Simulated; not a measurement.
# C3H10Si: the cost of one run

Method: PBE0-D4/def2-TZVP structures, single points in def2-TZVPP, no counterpoise correction; program: unnamed code, Gaussian basis.

Levels: SPW92, PBE-D4, BLYP-D4, r2SCAN-D4, B97M-V, PBE0-D4, B3LYP-D4, r2SCAN0-D4, BHLYP-D4, CAM-B3LYP-D4, wB97X-V, wB97M-V, B2PLYP, PBE-QIDH, RPA on PBE, Hartree-Fock, MP2, CCSD, CCSD(T).

Correlated methods freeze the cores. B3LYP uses VWN-RPA correlation. B2PLYP carries no dispersion term here.

94 further runs of the same task are left out: 94 set aside as unsound or not needed.

### 1 The starting structure

The complex: 16 atoms, charge 0, spin multiplicity 1.

Atoms are counted from 1 here; the program's logs count them from 0.

Bond lengths: Si1–H2 1.507 Å, Si1–C3 1.870 Å, Si1–C4 1.869 Å, Si1–C5 1.869 Å, C3–H8 1.094 Å, C3–H9 1.093 Å, C3–H10 1.093 Å, C4–H11 1.093 Å, C4–H12 1.093 Å, C4–H13 1.094 Å, C5–H14 1.093 Å, C5–H15 1.094 Å, C5–H16 1.093 Å, H6–Cl7 1.291 Å. Angles: H2–Si1–C3 107.2°, H2–Si1–C4 107.7°, H2–Si1–C5 107.7°, C3–Si1–C4 111.4°, C3–Si1–C5 111.4°, C4–Si1–C5 111.1°, Si1–C3–H8 110.6°, Si1–C3–H9 111.2°, Si1–C3–H10 111.2°, H8–C3–H9 107.9°, H8–C3–H10 107.9°, H9–C3–H10 108.0°, Si1–C4–H11 111.0°, Si1–C4–H12 111.3°, Si1–C4–H13 110.6°, H11–C4–H12 108.0°, H11–C4–H13 107.9°, H12–C4–H13 107.9° and more.

Geometry (Å):

```mol
C3H11ClSi
  3D, bonds by distance, orders not assigned

 16 14  0  0  0  0  0  0  0  0999 V2000
    0.0503   -0.2702   -0.0951 Si  0  0
    1.5431   -0.4744   -0.1210 H   0  0
   -0.7360   -1.8627   -0.6798 C   0  0
   -0.3492    1.1501   -1.2424 C   0  0
   -0.4390    0.1271    1.6643 C   0  0
    2.5202    0.9192    0.4093 H   0  0
    3.0607    2.0180    0.8188 Cl  0  0
   -1.8261   -1.7752   -0.6825 H   0  0
   -0.4682   -2.6978   -0.0280 H   0  0
   -0.4170   -2.1112   -1.6948 H   0  0
    0.1548    2.0655   -0.9228 H   0  0
   -0.0362    0.9324   -2.2664 H   0  0
   -1.4252    1.3452   -1.2544 H   0  0
    0.0629    1.0319    2.0158 H   0  0
   -1.5178    0.2911    1.7369 H   0  0
   -0.1772   -0.6890    2.3422 H   0  0
  1  2  8  0
  1  3  8  0
  1  4  8  0
  1  5  8  0
  3  8  8  0
  3  9  8  0
  3 10  8  0
  4 11  8  0
  4 12  8  0
  4 13  8  0
  5 14  8  0
  5 15  8  0
  5 16  8  0
  6  7  8  0
M  END
```

Its parts: C3H10Si holds atoms 1, 2, 3, 4, 5, 8, 9, 10, 11, 12, 13, 14, 15, 16; HCl holds atoms 6, 7. Each part counts its atoms afresh in its own runs.

### 2 Relaxing C3H10Si alone

relax-a/in.yaml reads:

```yaml
crystal:
  periodic: [false, false, false]
  atoms:
    - {symbol: Si, position_ang: [0.050256, -0.270155, -0.095139]}
    - {symbol: H, position_ang: [1.543062, -0.474392, -0.121015]}
    - {symbol: C, position_ang: [-0.735968, -1.862707, -0.679802]}
    - {symbol: C, position_ang: [-0.349235, 1.150075, -1.242411]}
    - {symbol: C, position_ang: [-0.439000, 0.127068, 1.664328]}
    - {symbol: H, position_ang: [-1.826120, -1.775151, -0.682505]}
    - {symbol: H, position_ang: [-0.468209, -2.697762, -0.028039]}
    - {symbol: H, position_ang: [-0.416956, -2.111207, -1.694829]}
    - {symbol: H, position_ang: [0.154766, 2.065531, -0.922831]}
    - {symbol: H, position_ang: [-0.036173, 0.932401, -2.266439]}
    - {symbol: H, position_ang: [-1.425235, 1.345174, -1.254354]}
    - {symbol: H, position_ang: [0.062923, 1.031887, 2.015843]}
    - {symbol: H, position_ang: [-1.517805, 0.291086, 1.736854]}
    - {symbol: H, position_ang: [-0.177229, -0.688989, 2.342231]}
basis:
  gaussian: {orbitals: def2-TZVP}
hamiltonian: {xc: pbe0, dispersion: d4}
relax: {f_tol: 0.005, max_steps: 200}
```

Run with:

```
$ dft run in.yaml --threads 8 --pin off --events-out ev --progress --plain --max-ram 19148MiB
```

**Question.** How long does this run take on 8 threads of Intel Xeon at 2.70GHz, shared host?

About 13 s.
